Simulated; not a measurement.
# Ta2Ni: a trial structure relaxed, part 3 of 3

Aim: relax Ta2Ni from this start, cubic Laves (C15) type (Fd-3m, No. 227), and see where it ends.

DFT PBE, scalar-relativistic, plane waves, PAW. The steps go on from the part before.

### 4 The relaxation

The input, input.yaml:

```yaml
crystal:
  lattice:
    - [0.0, 3.75269754, 3.75269754]
    - [3.75269754, 0.0, 3.75269754]
    - [3.75269754, 3.75269754, 0.0]
  atoms:
    - { symbol: Ta, position: [0.125, 0.125, 0.125] }
    - { symbol: Ta, position: [0.625, 0.125, 0.125] }
    - { symbol: Ta, position: [0.125, 0.125, 0.625] }
    - { symbol: Ta, position: [0.125, 0.625, 0.125] }
    - { symbol: Ni, position: [0.5, 0.5, 0.5] }
    - { symbol: Ni, position: [0.75, 0.75, 0.75] }
basis:
  ecutwfc: 420
kpoints:
  mp_grid: { grid: [10, 10, 10] }
hamiltonian:
  xc: pbe
scf:
  occupations: { method: gaussian, width: 0.1 }
output:
  forces: true
  stress: true
  eigenvalues: true
relax:
  adjacent_minimum: "off"
  f_tol: 0.01
  max_steps: 80
  cell: { stress_tol: 0.05 }
```

Command:

```bash
$ dft run input.yaml --threads 1 --pin off --max-ram 2560MiB --backend cpu --events-out ev --progress --plain --runs-dir out
```

The program printed:

```text
Warning: RAYON_NUM_THREADS=1 ignored (pool sized by the plan → 1); use --threads N
Engine: dft, aarch64-unknown-linux-gnu
Pseudopotentials: kind: paw
Pseudopotential: Ta, paw, valence charge 13, recommended cutoff 420 eV (normal), Ta.paw
Pseudopotential: Ni, paw, valence charge 18, recommended cutoff 420 eV (normal), Ni.paw
Functional definition: PBE
  parameter kappa = 0.804
  parameter beta = 0.06672455060314922
  exchange = pbe_x(kappa = kappa, mu = beta*pi^2/3)
  correlation = pbe_c(beta = beta)
Crystal: 6 atoms, lattice volume = 105.697 Å³
Basis set: ecut = 420 eV, 2085 PW (Γ), exchange–correlation on 72×72×72 points (8 copies of the dense FFT grid, shifted against one another)
Bands: 53, of which v1, the nominal top of the filled ones, is band 44 counted from 1 (43 counted from 0)
Symmetry: 48 space group operations
Space group: Fd-3m (ITA 227), of the structure as read, at distance tolerance 4.7e-5 Å
k-points: 47 of 1000
Non-local potential: Ta, projectors of the file, l = 0: 3, l = 1: 2, l = 2: 2, l = 3: 1
Non-local potential: Ni, projectors of the file, l = 0: 3, l = 1: 2, l = 2: 3, l = 3: 1
PAW form: soft (Blöchl's): semilocal exchange-correlation on the pseudo side does not see the compensation charge
PAW one-centre angular grid: Ta, 590 points (default); XC on 64 Gauss nodes
PAW one-centre angular grid: Ni, 590 points (default); XC on 64 Gauss nodes
Initial density: superposition of atomic densities (neutral atoms: chi_scale 0, normalization atom), corrected by the library's trained network
Initial wavefunctions: pseudopotential atomic-orbital guess
Functional: x = pbe(κ = 0.804, μ = 0.2195149727645171), c = pbe(β = 0.06672455060314922)
SCF iter   1: F=—  HF=-51404.614102 eV  |F-HF|=—  |Δ(HF+E_count)|=         —  Δρ=2.82e-2  dr2=7.55e-1  ethr=1.77e-3  ⟨swp⟩=5.0  Hψ=8322  notcnv=0
preconditioner: auto → Kerker (q_TF=auto, 2.646 Å⁻¹)  [metal: Δε(μ)=0.017 eV  Ē_g=4.000 eV  σ=0.100 eV  W_gap=0.09  n_scr=26 (ndim 8)  ℏωp=22.8 eV  f_vac=0.000  D(μ)=6.52/eV (n_scr^D=58)]
SCF iter   2: F=—  HF=-51404.585604 eV  |F-HF|=—  |Δ(HF+E_count)|=   2.85e-2  Δρ=1.19e-2  dr2=1.56e-1  ethr=8.58e-4  ⟨swp⟩=2.0  Hψ=3097  notcnv=0  defer=21
SCF iter   3: F=—  HF=-51404.577683 eV  |F-HF|=—  |Δ(HF+E_count)|=   7.92e-3  Δρ=2.10e-3  dr2=5.62e-3  ethr=1.77e-4  ⟨swp⟩=1.0  Hψ=2359  notcnv=0  defer=21
SCF iter   4: F=—  HF=-51404.577571 eV  |F-HF|=—  |Δ(HF+E_count)|=   1.12e-4  Δρ=3.36e-4  dr2=5.82e-5  ethr=6.39e-6  ⟨swp⟩=1.3  Hψ=2382  notcnv=0  defer=21
SCF iter   5: F=—  HF=-51404.577588 eV  |F-HF|=—  |Δ(HF+E_count)|=   1.73e-5  Δρ=1.01e-4  dr2=8.40e-6  ethr=6.61e-8  ⟨swp⟩=2.0  Hψ=4391  notcnv=0  defer=21
SCF iter   6: F=—  HF=-51404.577588 eV  |F-HF|=—  |Δ(HF+E_count)|=   4.43e-7  Δρ=1.61e-5  dr2=2.76e-7  ethr=9.54e-9  ⟨swp⟩=1.0  Hψ=2359  notcnv=0  defer=21
SCF iter   7: F=-51404.577588 eV  HF=-51404.577588 eV  |F-HF|=2.11e-8  |Δ(HF+E_count)|=   5.49e-8  Δρ=4.78e-6  dr2=3.54e-8  ethr=1.14e-10  ⟨swp⟩=9.5  Hψ=10763  notcnv=0
SCF 1 converged in 7 iterations: F = -51404.577588 eV  dr2 = 3.54e-8
relax step   1: F+E_penalty+E_count = -51404.57758823 eV  Δ(F+E_penalty+E_count) = +0.000e0 eV  max|allowed force component| = 4.819e-18 eV/Å  Δτ_max = 0.0000 Å  P = -0.426 GPa  Ω = 105.697 Å³  (7 SCF iters, dr2 threshold 1.00e-7 eV, accepted)
Crystal: 6 atoms, lattice volume = 105.083 Å³
Initial density: handed on by an earlier stage of this run
Initial wavefunctions: those handed on with the density
iter 1 solved again at ethr=1.68e-5 eV; its pass at ethr=3.10e-3 eV (dr2=1.48e-2 eV) is discarded
SCF iter   1: F=—  HF=-51404.578519 eV  |F-HF|=—  |Δ(HF+E_count)|=         —  Δρ=3.50e-3  dr2=1.43e-2  ethr=1.68e-5  ⟨swp⟩=1.0  Hψ=8321  notcnv=0
preconditioner: auto → Kerker (q_TF=auto, 2.649 Å⁻¹)  [metal: Δε(μ)=0.026 eV  Ē_g=4.072 eV  σ=0.100 eV  W_gap=0.14  n_scr=26 (ndim 8)  ℏωp=22.9 eV  f_vac=0.000  D(μ)=5.98/eV (n_scr^D=58)]
SCF iter   2: F=—  HF=-51404.577974 eV  |F-HF|=—  |Δ(HF+E_count)|=   5.45e-4  Δρ=1.40e-3  dr2=2.88e-3  ethr=1.62e-5  ⟨swp⟩=1.0  Hψ=2491  notcnv=0
SCF iter   3: F=—  HF=-51404.577802 eV  |F-HF|=—  |Δ(HF+E_count)|=   1.72e-4  Δρ=2.24e-4  dr2=1.04e-4  ethr=3.27e-6  ⟨swp⟩=1.0  Hψ=2491  notcnv=0
SCF iter   4: F=—  HF=-51404.577800 eV  |F-HF|=—  |Δ(HF+E_count)|=   2.40e-6  Δρ=6.11e-5  dr2=2.72e-6  ethr=1.19e-7  ⟨swp⟩=1.3  Hψ=2521  notcnv=0
iter 5 did not close the SCF: its close was put off for the readings that it lacked (scf_convergence_deferred on its scf_iter line)
SCF iter   5: F=-51404.577799 eV  HF=-51404.577799 eV  |F-HF|=1.91e-7  |Δ(HF+E_count)|=   2.13e-7  Δρ=1.61e-5  dr2=3.08e-7  ethr=3.09e-9  ⟨swp⟩=2.0  Hψ=3359  notcnv=0
SCF iter   6: F=-51404.577799 eV  HF=-51404.577799 eV  |F-HF|=4.96e-9  |Δ(HF+E_count)|=  3.20e-10  Δρ=2.31e-6  dr2=8.13e-9  ethr=3.50e-10  ⟨swp⟩=3.2  Hψ=8053  notcnv=0
SCF 2 converged in 6 iterations: F = -51404.577799 eV  dr2 = 8.13e-9
relax step   2: F+E_penalty+E_count = -51404.57779948 eV  Δ(F+E_penalty+E_count) = -2.112e-4 eV  max|allowed force component| = 2.024e-17 eV/Å  Δτ_max = 0.0000 Å  P = +0.424 GPa  Ω = 105.083 Å³  energy of the carried Pulay correction = +1.984e-4 eV  (6 SCF iters, dr2 threshold 4.54e-7 eV, accepted)
Crystal: 6 atoms, lattice volume = 105.388 Å³
iter 1 solved again at ethr=4.12e-6 eV; its pass at ethr=3.10e-3 eV (dr2=3.62e-3 eV) is discarded
SCF iter   1: F=—  HF=-51404.578281 eV  |F-HF|=—  |Δ(HF+E_count)|=         —  Δρ=1.74e-3  dr2=3.53e-3  ethr=4.12e-6  ⟨swp⟩=1.0  Hψ=8083  notcnv=0
preconditioner: auto → Kerker (q_TF=auto, 2.648 Å⁻¹)  [metal: Δε(μ)=0.026 eV  Ē_g=4.072 eV  σ=0.100 eV  W_gap=0.15  n_scr=26 (ndim 8)  ℏωp=22.9 eV  f_vac=0.000  D(μ)=5.92/eV (n_scr^D=58)]
SCF iter   2: F=—  HF=-51404.578146 eV  |F-HF|=—  |Δ(HF+E_count)|=   1.35e-4  Δρ=6.87e-4  dr2=7.00e-4  ethr=4.01e-6  ⟨swp⟩=1.0  Hψ=2491  notcnv=0
SCF iter   3: F=—  HF=-51404.578102 eV  |F-HF|=—  |Δ(HF+E_count)|=   4.44e-5  Δρ=1.05e-4  dr2=2.40e-5  ethr=7.96e-7  ⟨swp⟩=1.0  Hψ=2491  notcnv=0
SCF iter   4: F=—  HF=-51404.578102 eV  |F-HF|=—  |Δ(HF+E_count)|=   1.46e-7  Δρ=3.14e-5  dr2=7.20e-7  ethr=2.73e-8  ⟨swp⟩=1.3  Hψ=2526  notcnv=0
iter 5 did not close the SCF: its close was put off for the readings that it lacked (scf_convergence_deferred on its scf_iter line)
SCF iter   5: F=-51404.578101 eV  HF=-51404.578101 eV  |F-HF|=5.95e-8  |Δ(HF+E_count)|=   5.87e-8  Δρ=8.60e-6  dr2=9.07e-8  ethr=8.19e-10  ⟨swp⟩=2.0  Hψ=3334  notcnv=0
SCF iter   6: F=-51404.578101 eV  HF=-51404.578101 eV  |F-HF|=1.38e-9  |Δ(HF+E_count)|=   1.03e-9  Δρ=1.15e-6  dr2=2.24e-9  ethr=1.03e-10  ⟨swp⟩=2.2  Hψ=7257  notcnv=0
SCF 3 converged in 6 iterations: F = -51404.578101 eV  dr2 = 2.24e-9
relax step   3: F+E_penalty+E_count = -51404.57810149 eV  Δ(F+E_penalty+E_count) = -3.020e-4 eV  max|allowed force component| = 2.101e-17 eV/Å  Δτ_max = 0.0000 Å  P = -0.002 GPa  Ω = 105.388 Å³  energy of the carried Pulay correction = +9.958e-5 eV  (6 SCF iters, dr2 threshold 4.50e-7 eV, accepted)
Initial wavefunctions: pseudopotential atomic-orbital guess (no wavefunctions were taken with the density)
iter 1 solved again at ethr=7.49e-7 eV; its pass at ethr=3.10e-3 eV (dr2=6.59e-4 eV) is discarded
SCF iter   1: F=—  HF=-51404.577989 eV  |F-HF|=—  |Δ(HF+E_count)|=         —  Δρ=6.32e-6  dr2=8.63e-9  ethr=7.49e-7  ⟨swp⟩=3.0  Hψ=13450  notcnv=0
eigensolver tolerance schedule: the retry pair's looser diagonalisation over-reported the residual by 76347.55 of it (diagonalisation noise at an unbounded share of the residual, at the tolerance the schedule requests for it); recorded, not acted on — ethr = c·dr2/N_el stays at c = 1.0e-1
preconditioner: auto → Kerker (q_TF=auto, 2.648 Å⁻¹)  [metal: Δε(μ)=0.026 eV  Ē_g=4.068 eV  σ=0.100 eV  W_gap=0.14  n_scr=26 (ndim 8)  ℏωp=22.9 eV  f_vac=0.000  D(μ)=5.95/eV (n_scr^D=58)]
SCF iter   2: F=—  HF=-51404.577992 eV  |F-HF|=—  |Δ(HF+E_count)|=   2.36e-6  Δρ=5.60e-6  dr2=1.66e-8  ethr=9.81e-12  ⟨swp⟩=4.0  Hψ=7109  notcnv=0
SCF iter   3: F=—  HF=-51404.577992 eV  |F-HF|=—  |Δ(HF+E_count)|=  4.73e-10  Δρ=1.21e-6  dr2=6.94e-10  ethr=9.81e-12  ⟨swp⟩=2.0  Hψ=2724  notcnv=0
SCF iter   4: F=—  HF=-51404.577992 eV  |F-HF|=—  |Δ(HF+E_count)|=  2.18e-11  Δρ=6.46e-7  dr2=5.02e-10  ethr=1.00e-12  ⟨swp⟩=2.0  Hψ=3277  notcnv=0
SCF iter   5: F=—  HF=-51404.577992 eV  |F-HF|=—  |Δ(HF+E_count)|=  7.28e-12  Δρ=3.21e-7  dr2=6.45e-11  ethr=1.00e-12  ⟨swp⟩=1.0  Hψ=2491  notcnv=0
SCF iter   6: F=-51404.577992 eV  HF=-51404.577992 eV  |F-HF|=0.00e0  |Δ(HF+E_count)|=  2.91e-11  Δρ=1.40e-7  dr2=1.05e-11  ethr=1.00e-12  ⟨swp⟩=4.6  Hψ=8939  notcnv=0
SCF 4 converged in 6 iterations: F = -51404.577992 eV  dr2 = 1.05e-11
relax step   4: F+E_penalty+E_count = -51404.57799170 eV  Δ(F+E_penalty+E_count) = +1.098e-4 eV  max|allowed force component| = 2.005e-17 eV/Å  Δτ_max = 0.0000 Å  P = -0.002 GPa  Ω = 105.388 Å³  stress off target by 2.40e-3 GPa  SCF on the basis re-selected at this cell (its energy is not comparable with the rows above)  (6 SCF iters)
basis re-selected at this cell: Δ(F+E_penalty+E_count) = +1.098e-4 eV, ΔP = -0.000 GPa vs the last step (what re-selecting the basis moved, of the pressure what is left beyond the Pulay correction that the steps carried, after the strain that the cell walked since its last selection, with what the two solves' SCF thresholds leave and, on support functions, any second-order correction that the steps lacked; it is no measure of the basis error at this ecutwfc). This SCF's stress stands 2.40e-3 GPa from its target on what of the cell is left free (relax.cell.stress_tol is 5.00e-2 GPa) and its largest allowed force component is 2.00e-17 eV/Å (relax.f_tol is 1.00e-2 eV/Å): within both
SCF converged after 6 iterations
Free energy (F): -51404.577992 eV
Harris-Foulkes:  -51404.577992 eV  (|F-HF|=0.00e0)
Internal energy: -51404.548237 eV  (E = F + TS)
E sigma→0 (E₀):  -51404.563114 eV
Entropy (-TS):   -0.029755 eV (-4.959 meV/atom)
Fermi energy:    16.169485 eV
--- Per-component energies (eV) ---
  E_band       = -1179.909454
  E_kinetic    = 2027.543501
  E_local      = -10838.968118  (includes V_loc(G=0)·N_el)
  E_nonlocal   = 1343.869970
  E_hartree    = 4416.595109
  E_xc         = -1039.059500
  E_vxc        = -1028.990984  (∫ρ·V_xc dr)
  E_paw        = -36854.471221  (= ΣΔE_a)
  E_vpaw       = -1516.555249  (= ΣTr[D̂ρ^β])
  E_aug_tail   = 0.001543  (compensation charges beyond the density's cutoff)
  E_ewald      = -10460.059522
  E_smearing   = -0.029755  (= −TS)
  E_closure    = -0.000000  (closes the sum)
  Σ components = -51404.577992   (vs F -51404.577992, Δ=0.00e0)
--- Forces (eV/Å), atoms counted from 1 ---
  atom   1  Ta     0.00000000    -0.00000000     0.00000000
  atom   2  Ta    -0.00000000     0.00000000     0.00000000
  atom   3  Ta    -0.00000000     0.00000000     0.00000000
  atom   4  Ta    -0.00000000     0.00000000    -0.00000000
  atom   5  Ni    -0.00000000    -0.00000000    -0.00000000
  atom   6  Ni     0.00000000     0.00000000    -0.00000000
  max |Σ_I F_I| component: 1.62e-17 eV/Å
--- Stress (GPa, compression-positive) ---
       -0.002405       0.000000      -0.000000
        0.000000      -0.002405       0.000000
       -0.000000       0.000000      -0.002405
  P = ⅓ Tr σ = -0.0024 GPa (-0.024 kbar)
--- Band table (eV; the first three rows and the last of 47) ---
  k-point 0: bands = ["-86.6322", "-86.6318", "-51.2614", "-51.0058", "-51.0058", "-51.0058", "-47.0214", "-47.0214", "-47.0214", "-47.0191", "-47.0191", "-47.0191", "-19.3517", "-18.3241", "-18.3241", "-18.3241", "-18.0076", "-18.0076", "-17.1602", "-17.1602", "-17.1602", "-16.8177", "-16.8177", "-16.8177", "8.4415", "10.5858", "12.4165", "12.4165", "12.4165", "13.3549", "13.3549", "13.3549", "14.3463", "14.3463", "14.5419", "14.5419", "14.8166", "14.8166", "14.8166", "15.2807", "15.2807", "15.2807", "15.3457", "15.3457", "18.3578", "19.1047", "19.1047", "19.1047", "20.2452", "20.2452", "20.2452", "20.3526", "20.3526"]
  k-point 1: bands = ["-86.6322", "-86.6318", "-51.2568", "-51.0105", "-51.0058", "-51.0058", "-47.0214", "-47.0214", "-47.0214", "-47.0191", "-47.0191", "-47.0191", "-19.3169", "-18.3149", "-18.3078", "-18.3078", "-17.9998", "-17.9998", "-17.1810", "-17.1810", "-17.1602", "-16.8754", "-16.8256", "-16.8256", "8.5653", "10.6851", "12.4421", "12.4899", "12.4899", "13.2475", "13.4184", "13.4184", "14.3911", "14.3911", "14.5566", "14.5566", "14.8043", "14.8128", "14.8128", "15.2842", "15.2850", "15.2850", "15.3531", "15.3531", "18.4790", "18.6268", "18.8318", "18.8318", "20.1009", "20.1009", "20.2160", "20.2913", "20.3903"]
  k-point 2: bands = ["-86.6321", "-86.6318", "-51.2440", "-51.0239", "-51.0058", "-51.0058", "-47.0215", "-47.0215", "-47.0213", "-47.0192", "-47.0191", "-47.0191", "-19.2215", "-18.2824", "-18.2662", "-18.2662", "-17.9713", "-17.9713", "-17.2455", "-17.2455", "-17.1601", "-17.0391", "-16.8433", "-16.8433", "8.9171", "10.9528", "12.5251", "12.6849", "12.6849", "12.9885", "13.5956", "13.5956", "14.5030", "14.5030", "14.5884", "14.5884", "14.7450", "14.8196", "14.8196", "15.2650", "15.2650", "15.2900", "15.4438", "15.4438", "17.7362", "18.2651", "18.2651", "18.5627", "19.6532", "19.6532", "20.1031", "20.1415", "20.4196"]
  k-point 46: bands = ["-86.6320", "-86.6320", "-51.1349", "-51.1349", "-51.0056", "-51.0056", "-47.0217", "-47.0217", "-47.0203", "-47.0203", "-47.0188", "-47.0188", "-18.4701", "-18.4701", "-18.0214", "-18.0214", "-17.7209", "-17.7209", "-17.6955", "-17.6955", "-17.3659", "-17.3659", "-17.0209", "-17.0209", "11.9415", "11.9415", "12.4396", "12.4396", "13.9064", "13.9064", "13.9896", "13.9896", "14.3801", "14.3801", "14.4880", "14.4880", "14.8544", "14.8544", "15.0071", "15.0071", "15.1983", "15.1983", "15.8885", "15.8885", "16.6028", "16.6028", "16.7897", "16.7897", "18.0531", "18.0531", "18.3673", "18.3673", "19.6268"]
--- Relaxed structure (3 steps of the walk, 3 accepted, 1 SCFs on fresh bases) ---
  F+E_penalty+E_count = -51404.57799170 eV   max|allowed force component| = 2.005e-17 eV/Å   (the final SCF, on the basis selected at the relaxed cell)
  cell:  # Å, volume = 105.3882 Å³
    - [-2.547686016447795e-35, 3.7490445371785985, 3.7490445371785985]
    - [3.7490445371785985, -1.3375351586350924e-34, 3.7490445371785985]
    - [3.7490445371785985, 3.7490445371785985, -4.4584505287836414e-35]
  atoms:
    - { symbol: Ta, position: [0.125, 0.125, 0.125] }
    - { symbol: Ta, position: [0.6250000000000001, 0.125, 0.12499999999999994] }
    - { symbol: Ta, position: [0.125, 0.125, 0.6250000000000001] }
    - { symbol: Ta, position: [0.125, 0.6250000000000001, 0.12499999999999994] }
    - { symbol: Ni, position: [0.5, 0.5, 0.5] }
    - { symbol: Ni, position: [0.7500000000000001, 0.7500000000000001, 0.7500000000000001] }
```

Wall time 75 s (1 thread of Arm Neoverse V1, shared host); peak memory 0.49 GiB.

The steps of the relaxation:

| step | energy from step 1 (eV/cell) | largest force component (eV/Å) | pressure (GPa) | volume (Å³) |
| --- | --- | --- | --- | --- |
| 1 | 0.0000 | 0.0000 | -0.43 | 105.70 |
| 2 | -0.0002 | 0.0000 | 0.42 | 105.08 |
| 3 | -0.0005 | 0.0000 | 0.00 | 105.39 |
| 4 | -0.0004 | 0.0000 | 0.00 | 105.39 |

Step 1 is the start. Step 4 repeats the geometry before it on a plane-wave basis chosen anew for that cell, so its energy need not be comparable with the rows above.

Lengths and angles in the start's conventional setting:

|  | before | after | change |
| --- | --- | --- | --- |
| a (Å) | 7.505 | 7.498 | -0.1 % |
| b (Å) | 7.505 | 7.498 | -0.1 % |
| c (Å) | 7.505 | 7.498 | -0.1 % |
| volume (Å³/atom) | 17.62 | 17.56 | -0.3 % |
| shortest distance (Å) | 2.654 | 2.651 | -0.1 % |
| space group (0.01 Å) | Fd-3m | Fd-3m | same |

The run keeps the 48 symmetry operations of the start, so it could not have lowered the symmetry.

### 5 Changed: ecutwfc 300 eV, dr2_threshold 1.0e-08

The input, input.yaml:

```yaml
crystal:
  lattice:
    - [0.0, 3.7490445372, 3.7490445372]
    - [3.7490445372, 0.0, 3.7490445372]
    - [3.7490445372, 3.7490445372, 0.0]
  atoms:
    - { symbol: Ta, position: [0.125, 0.125, 0.125] }
    - { symbol: Ta, position: [0.625, 0.125, 0.125] }
    - { symbol: Ta, position: [0.125, 0.125, 0.625] }
    - { symbol: Ta, position: [0.125, 0.625, 0.125] }
    - { symbol: Ni, position: [0.5, 0.5, 0.5] }
    - { symbol: Ni, position: [0.75, 0.75, 0.75] }
basis:
  ecutwfc: "300 eV"
kpoints:
  mp_grid: { grid: [10, 10, 10] }
hamiltonian:
  xc: pbe
scf:
  occupations: { method: gaussian, width: 0.1 }
  convergence: { dr2_threshold: 1.0e-08 }
output:
  forces: true
  eigenvalues: true
  stress: true
```

Command:

```bash
$ dft run input.yaml --threads 1 --pin off --max-ram 2560MiB --backend cpu --events-out ev --progress --plain --runs-dir out
```

The program printed, shortened:

```text
Warning: basis.ecutwfc = 300 eV is below the records' recommended 420 eV, and the density's cutoff is lower with it unless basis.ecutrho_ratio is high enough to keep the records' density cutoff: compare with a run at a higher cutoff
Warning: output.stress: scf.convergence.dr2_threshold = 1e-8 eV is looser than the 6e-10 eV advised for a printed stress (1e-10 eV for each atom of the cell: 6). What an SCF threshold leaves in a stress goes as its square root, and in the free energy as the threshold itself, and one [...]
Warning: RAYON_NUM_THREADS=1 ignored (pool sized by the plan → 1); use --threads N
[...]
Pseudopotentials: kind: paw
[...]
Free energy (F): -51403.987005 eV
[...]
E sigma→0 (E₀):  -51403.972212 eV
Entropy (-TS):   -0.029585 eV (-4.931 meV/atom)
Fermi energy:    16.153296 eV
[...]
--- Forces (eV/Å), atoms counted from 1 ---
  atom   1  Ta     0.00000000    -0.00000000     0.00000000
  atom   2  Ta     0.00000000    -0.00000000     0.00000000
  atom   3  Ta     0.00000000    -0.00000000    -0.00000000
  atom   4  Ta     0.00000000    -0.00000000    -0.00000000
  atom   5  Ni     0.00000000     0.00000000     0.00000000
  atom   6  Ni     0.00000000     0.00000000     0.00000000
[...]
--- Stress (GPa, compression-positive) ---
        0.431890       0.000000      -0.000000
        0.000000       0.431890       0.000000
       -0.000000       0.000000       0.431890
  P = ⅓ Tr σ = 0.4319 GPa (4.319 kbar)
--- Band table (eV; the first three rows and the last of 47) ---
[...]
```

Wall time 12 s (1 thread of Arm Neoverse V1, shared host); peak memory 0.4 GiB.

| run | ending | energy change | pressure (GPa) | gap (eV) | force (eV/Å) | cycles | time |
| --- | --- | --- | --- | --- | --- | --- | --- |
| step 4 | converged | 0 | 0.0 | 0.00 | 0.00 | - | 75 s |
| variant | converged | +98.5 meV/atom | 0.4 | 0.00 | 0.00 | 8 | 12 s |

Changing the cutoff and convergence setting moves the energy by +98.5 meV/atom, and the pressure goes from 0.0 to 0.4 GPa. The lower cutoff gives the higher energy: the smaller basis describes the state less well. The log warns that the cutoff is under what these potentials recommend, so the shift is basis error. These settings are too coarse to quote as the system's properties.

### 6 Results

The summary covers parts 1 to 3. Changes of volume or cell count from the first structure of part 1.

Formation energies count from the elements, computed with the same settings in runs not shown here.

| quantity | value |
| --- | --- |
| cell (conventional) | a = 7.498 Å, b = 7.498 Å, c = 7.498 Å, α = 90.00°, β = 90.00°, γ = 90.00° |
| space group | Fd-3m (No. 227) |
| volume | 17.56 Å³/atom |
| gap on the mesh | none (metal) |
| formation energy from the elements | +0.647 eV/atom |

**Reading.** The space group stayed Fd-3m, and from the first guess the volume went from 16.34 to 17.56 Å³/atom. The formation energy of +0.65 eV/atom is positive, so the elements lie lower than this structure; another structure of the compound can lie lower. Spin-orbit coupling is left out for Ta. A spin-polarised run here lost its starting moments, which speaks against magnetism, though one start doesn't rule it out.
